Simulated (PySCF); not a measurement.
# B2PLYP/def2-SVP run of CH6GaN (SMILES [CH3][GaH][NH2])

What is the vertical ionisation energy of CH6GaN at B2PLYP/def2-SVP? Input form: a Python script.

The results are computed with PySCF 2.14.0.

## (1) The structure to begin with

CH6GaN: 9 atoms, total charge 0, spin state singlet. SMILES: `[CH3][GaH][NH2]`. The coordinates come from a PBE0-D4/def2-TZVP relaxation.

Bond lengths: C1–Ga2 1.962 Å, Ga2–N3 1.819 Å, C1–H4 1.093 Å, C1–H5 1.093 Å, C1–H6 1.091 Å, Ga2–H7 1.566 Å, N3–H8 1.006 Å, N3–H9 1.006 Å. Some angles: C1–Ga2–N3 118.1°, C1–Ga2–H7 126.4°, N3–Ga2–H7 115.5°, Ga2–C1–H4 110.4°, Ga2–C1–H5 110.5°, Ga2–C1–H6 111.7°, Ga2–N3–H8 124.0°, Ga2–N3–H9 124.3°, H4–C1–H5 107.2°, H4–C1–H6 108.5°.

## (2) A single-point energy at B2PLYP/def2-SVP

File calc.py:

```python
from pyscf import gto, dft, mp

molecule = gto.Mole()
molecule.atom = '''
C     -0.279100     0.944700    -1.124800
Ga     0.513400    -0.531900    -0.104400
N     -0.068200    -0.807600     1.596800
H     -0.756000     0.568300    -2.033100
H      0.493400     1.652200    -1.435600
H     -1.026300     1.483500    -0.540100
H      1.617900    -1.521300    -0.608700
H      0.276500    -1.536600     2.197700
H     -0.771600    -0.251300     2.052200
'''
molecule.verbose = 3
molecule.max_memory = 1860
molecule.basis = 'def2-svp'
molecule.charge = 0
molecule.build()

mf = dft.RKS(molecule)
mf.xc = '0.53*HF + 0.47*B88, 0.73*LYP'
mf.conv_tol = 1e-10
mf.grids.level = 0
mf.kernel()
if not mf.converged:
    mf = mf.newton().run(mf.mo_coeff, mf.mo_occ)

pt = mp.MP2(mf, frozen=11).run()
etot = mf.e_tot + 0.27 * pt.e_corr
print('PT2 part  %.8f' % (0.27 * pt.e_corr))
print('Final energy', etot)
```

Started as:

```sh
$ OMP_NUM_THREADS=1 python calc.py
```

What it wrote:

```text
converged SCF energy = -2020.34254234532
E(RMP2) = -2021.00648563402  E_corr = -0.663943288707179
E(SCS-RMP2) = -2020.98665908012  E_corr = -0.644116734803911
PT2 part  -0.17926469
Final energy -2020.5218070332664
```

Wall time 2.2 s (1 thread of Intel Xeon Platinum 8488C (Sapphire Rapids), shared host); peak memory 0.23 GiB.

## (3) The doublet cation, same level

File job.py:

```python
from pyscf import gto, dft, mp

mol = gto.Mole()
mol.atom = '''
C     -0.527423     1.785224    -2.125564
Ga     0.970185    -1.005145    -0.197287
N     -0.128879    -1.526143     3.017515
H     -1.428633     1.073931    -3.842002
H      0.932391     3.122206    -2.712891
H     -1.939426     2.803409    -1.020641
H      3.057388    -2.874840    -1.150276
H      0.522509    -2.903753     4.153051
H     -1.458113    -0.474888     3.878096
'''
mol.verbose = 3
mol.charge = 1
mol.unit = 'bohr'
mol.max_memory = 1860
mol.basis = 'def2-svp'
mol.spin = 1
mol.build()

mf = dft.UKS(mol, xc='0.53*HF + 0.47*B88, 0.73*LYP')
mf.grids.level = 0
mf.conv_tol = 1e-10
mf.kernel()
if not mf.converged:
    mf = mf.newton().run(mf.mo_coeff, mf.mo_occ)

pt = mp.MP2(mf, frozen=11).run()
e_final = mf.e_tot + 0.27 * pt.e_corr
print('PT2 part  %.8f' % (0.27 * pt.e_corr))
print(f'total energy: {e_final:.8f} hartree')
```

Started as:

```sh
$ OMP_NUM_THREADS=1 python job.py
```

What it wrote:

```text
WARN: HOMO -0.310909720480257 >= LUMO -0.310909720480256

converged SCF energy = -2020.01705899548  <S^2> = 0.75464108  2S+1 = 2.0046357
E(UMP2) = -2020.61522319004  E_corr = -0.598164194560614
E(SCS-UMP2) = -2020.59981665943  E_corr = -0.582757663949992
PT2 part  -0.16150433
total energy: -2020.17856333 hartree
```

Run time: 3.6 s. Hardware: 1 thread of Intel Xeon Platinum 8488C (Sapphire Rapids), shared host; peak memory 0.23 GiB.

## (4) Results

Level: B2PLYP/def2-SVP, 11 core orbitals frozen.

| quantity | value |
| --- | --- |
| singlet CH6GaN: total energy | -2020.52181 Eh |
| singlet CH6GaN: dipole moment (SCF part) | 0.91 D |
| singlet CH6GaN: HOMO energy (SCF part's orbitals) | -8.24 eV |
| singlet CH6GaN: LUMO energy (SCF part's orbitals) | 0.93 eV |
| singlet CH6GaN: HOMO–LUMO gap (SCF part's orbitals) | 9.17 eV |
| doublet cation: total energy | -2020.17856 Eh |
| doublet cation: HOMO energy (SCF part's orbitals) (highest over α and β) | -14.19 eV |
| doublet cation: LUMO energy (SCF part's orbitals) (lowest over α and β) | -9.70 eV |
| doublet cation: ⟨S²⟩ | 0.755 |
| vertical ionisation energy (to the doublet cation) | 9.340 eV |

**Reading.** The vertical ionisation energy comes to 9.34 eV (215 kcal/mol). −ε(HOMO) before ionisation, 8.24 eV, is 1.10 eV below this ionisation energy. Mulliken charges (doublet cation) run from -0.28 on C1 to +0.60 on Ga2; they depend strongly on the basis.
